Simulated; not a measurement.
**Hf2SnS3: from a guess to a relaxed structure**

The task: take a trial cell of Hf2SnS3 to zero force and stress.

Computed with an electronic-structure code (DFT PBE, scalar-relativistic, plane waves, PAW, unless a step's input says otherwise).

### Step 1. Starting point

The structure is hexagonal, space group P-6m2 (No. 187). The conventional cell has a = 4.285 Å, b = 4.285 Å, c = 8.459 Å, α = 90.00°, β = 90.00°, γ = 120.00°. Around Hf (site symmetry 3m) lie 9 S at 3.24 to 3.27 Å and 3 Sn at 3.27 Å. Sn (site symmetry -6m2) is surrounded by 3 S at 2.47 Å. S (site symmetry -6m2) is surrounded by 3 S at 2.47 Å and 6 Hf at 3.24 Å. Around S (site symmetry -6m2) lie 3 Sn at 2.47 Å and 6 Hf at 3.27 Å.

As a file:

```
CELL_PARAMETERS angstrom
4.28522 0.00000 0.00000
-2.14261 3.71111 0.00000
0.00000 0.00000 8.45914
ATOMIC_POSITIONS crystal
Hf 0.33333 0.66667 0.75201
Hf 0.33333 0.66667 0.24799
Sn 0.66667 0.33333 0.50000
S 0.66667 0.33333 0.00000
S 0.00000 0.00000 0.50000
S 0.00000 0.00000 0.00000
```

Recipe of the guess: species swapped into a database cell of Ce2CuSi3 (P-6m2, No. 187), with Hf on the Ce sites, S on the Si sites and Sn on the Cu sites. The dimensions are guesses.

### Step 2. The guess as it stands, on a coarse mesh

input.yaml

```yaml
crystal:
  lattice:
    - [4.28522472, 0.0, 0.0]
    - [-2.14261236, 3.71111347, 0.0]
    - [0.0, 0.0, 8.45913734]
  atoms:
    - { symbol: Hf, position: [0.33333333, 0.66666667, 0.75200784] }
    - { symbol: Hf, position: [0.33333333, 0.66666667, 0.24799216] }
    - { symbol: Sn, position: [0.66666667, 0.33333333, 0.5] }
    - { symbol: S, position: [0.66666667, 0.33333333, 0.0] }
    - { symbol: S, position: [0.0, 0.0, 0.5] }
    - { symbol: S, position: [0.0, 0.0, 0.0] }
basis:
  ecutwfc: 420
kpoints:
  mp_grid: { grid: [6, 6, 2] }
hamiltonian:
  xc: pbe
scf:
  occupations: { method: gaussian, width: 0.1 }
  lower_state_search: "off"
output:
  forces: true
  stress: true
  eigenvalues: true
```

The run is started by

```bash
> dft run input.yaml --threads 1 --pin off --max-ram 2560MiB --backend cpu --events-out ev --progress --plain --runs-dir out
```

The program printed, shortened:

```text
Warning: RAYON_NUM_THREADS=1 ignored (pool sized by the plan → 1); use --threads N
[...]
Pseudopotentials: kind: paw
Pseudopotential: Hf, paw, valence charge 26, recommended cutoff 420 eV (normal), Hf.paw
Pseudopotential: Sn, paw, valence charge 14, recommended cutoff 420 eV (normal), Sn.paw
Pseudopotential: S, paw, valence charge 6, recommended cutoff 420 eV (normal), S.paw
Functional definition: PBE
[...]
Crystal: 6 atoms, lattice volume = 134.525 Å³
Basis set: ecut = 420 eV, 2615 PW (Γ), exchange–correlation on 60×60×120 points (8 copies of the dense FFT grid, shifted against one another)
Bands: 51, of which v1, the nominal top of the filled ones, is band 42 counted from 1 (41 counted from 0)
Symmetry: 12 space group operations
[...]
SCF converged after 9 iterations
Free energy (F): -40169.114328 eV
[...]
E sigma→0 (E₀):  -40169.099693 eV
Entropy (-TS):   -0.029270 eV (-4.878 meV/atom)
Fermi energy:    12.651539 eV
[...]
--- Forces (eV/Å), atoms counted from 1 ---
  atom   1  Hf    -0.00000000     0.00000000     0.87706038
  atom   2  Hf     0.00000000    -0.00000000    -0.87706038
  atom   3  Sn     0.00000000    -0.00000000     0.00000000
  atom   4  S     -0.00000000    -0.00000000     0.00000000
  atom   5  S     -0.00000000     0.00000000    -0.00000000
  atom   6  S     -0.00000000     0.00000000    -0.00000000
[...]
--- Stress (GPa, compression-positive) ---
        4.336346       0.000000      -0.000000
       -0.000000       4.336346      -0.000000
       -0.000000      -0.000000     -19.097913
  P = ⅓ Tr σ = -3.4751 GPa (-34.751 kbar)
--- Band table (eV; the first three rows and the last of 14) ---
[...]
```

It took 9.4 s on 1 thread of Arm Neoverse V1, shared host; peak memory 0.39 GiB.

The probe gives pressure -3.5 GPa, largest force 0.88 eV/Å, gap on this mesh none (metal). A cheap, loose relaxation comes first.

[end of part 1 of 4]
